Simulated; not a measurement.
# InTe4W: a trial structure relaxed

Where does this trial cell of InTe4W go when cell and atoms are let free?

Program: an electronic-structure code. Level of theory: DFT PBE, scalar-relativistic, plane waves, PAW. These are calculated values, not measurements.

## 1. The system as given

Symmetry: P-6m2, No. 187, hexagonal system. Conventional cell: a = 6.568 Å, b = 6.568 Å, c = 5.015 Å, α = 90.00°, β = 90.00°, γ = 120.00°. In (site symmetry -6m2) is surrounded by 3 W at 3.79 Å and 15 Te at 3.79 to 4.13 Å. Around Te (site symmetry -6m2) lie 6 Te at 3.13 Å and 3 W at 3.79 Å and 3 In at 3.79 Å. Around Te (site symmetry mm2) lie 6 Te at 3.13 to 3.32 Å and 2 W at 3.16 Å and 4 In at 4.13 Å. Around W (site symmetry -6m2) lie 6 Te at 3.16 Å.

As a file:

```
CELL_PARAMETERS angstrom
6.56758 0.00000 0.00000
-3.28379 5.68769 0.00000
0.00000 0.00000 5.01539
ATOMIC_POSITIONS crystal
In 0.66667 0.33333 0.00000
Te 0.33333 0.66667 0.00000
Te 0.66264 0.83132 0.50000
Te 0.16868 0.83132 0.50000
Te 0.16868 0.33736 0.50000
W 0.00000 0.00000 0.00000
```

The cell is invented: species swapped into a database cell of TbAlNi4 (P-6m2, No. 187), with In on the Tb sites, W on the Al sites and Te on the Ni sites. Lengths come from tabulated atomic sizes and are only a guess.

## 2. The guess as it stands, on a coarse mesh

The input, input.yaml:

```yaml
crystal:
  lattice:
    - [6.56758097, 0.0, 0.0]
    - [-3.28379048, 5.68769196, 0.0]
    - [0.0, 0.0, 5.01539445]
  atoms:
    - { symbol: In, position: [0.66666667, 0.33333333, 0.0] }
    - { symbol: Te, position: [0.33333333, 0.66666667, 0.0] }
    - { symbol: Te, position: [0.66263864, 0.83131932, 0.5] }
    - { symbol: Te, position: [0.16868068, 0.83131932, 0.5] }
    - { symbol: Te, position: [0.16868068, 0.33736136, 0.5] }
    - { symbol: W, position: [0.0, 0.0, 0.0] }
basis:
  ecutwfc: 420
kpoints:
  mp_grid: { grid: [3, 3, 4] }
hamiltonian:
  xc: pbe
scf:
  occupations: { method: gaussian, width: 0.1 }
  lower_state_search: "off"
output:
  forces: true
  stress: true
  eigenvalues: true
```

Started as:

```bash
> dft run input.yaml --threads 1 --pin off --max-ram 2560MiB --backend cpu --events-out ev --progress --plain --runs-dir out
```

What it wrote, shortened:

```text
Warning: RAYON_NUM_THREADS=1 ignored (pool sized by the plan → 1); use --threads N
[...]
Pseudopotentials: kind: paw
Pseudopotential: In, paw, valence charge 13, recommended cutoff 420 eV (normal), In.paw
Pseudopotential: Te, paw, valence charge 16, recommended cutoff 420 eV (normal), Te.paw
Pseudopotential: W, paw, valence charge 14, recommended cutoff 420 eV (normal), W.paw
Functional definition: PBE
[...]
Crystal: 6 atoms, lattice volume = 187.347 Å³
Basis set: ecut = 420 eV, 3641 PW (Γ), exchange–correlation on 90×90×72 points (8 copies of the dense FFT grid, shifted against one another)
Bands: 55, of which v1, the nominal top of the filled ones, is band 46 counted from 1 (45 counted from 0)
Symmetry: 12 space group operations
[...]
SCF converged after 9 iterations
Free energy (F): -43897.115714 eV
[...]
E sigma→0 (E₀):  -43897.087076 eV
Entropy (-TS):   -0.057275 eV (-9.546 meV/atom)
Fermi energy:    9.704579 eV
[...]
--- Forces (eV/Å), atoms counted from 1 ---
  atom   1  In     0.00000000     0.00000000    -0.00000000
  atom   2  Te    -0.00000000    -0.00000000     0.00000000
  atom   3  Te     1.75109467     1.01099498     0.00000000
  atom   4  Te    -1.75109467     1.01099498    -0.00000000
  atom   5  Te    -0.00000000    -2.02198996    -0.00000000
  atom   6  W     -0.00000000    -0.00000000    -0.00000000
[...]
--- Stress (GPa, compression-positive) ---
       -2.444666       0.000000      -0.000000
        0.000000      -2.444666       0.000000
       -0.000000       0.000000      -5.122869
  P = ⅓ Tr σ = -3.3374 GPa (-33.374 kbar)
--- Band table (eV; the first three rows and the last of 9) ---
[...]
```

Run time: 21 s. Hardware: 1 thread of Intel Xeon at 2.50GHz (Skylake/Cascade Lake), shared host; peak memory 0.45 GiB.

From the probe: pressure -3.3 GPa, largest force 2.02 eV/Å, gap on this mesh none (metal). A guess like this is first relaxed loosely on the coarse mesh.

(Part 1 of 4 ends here.)
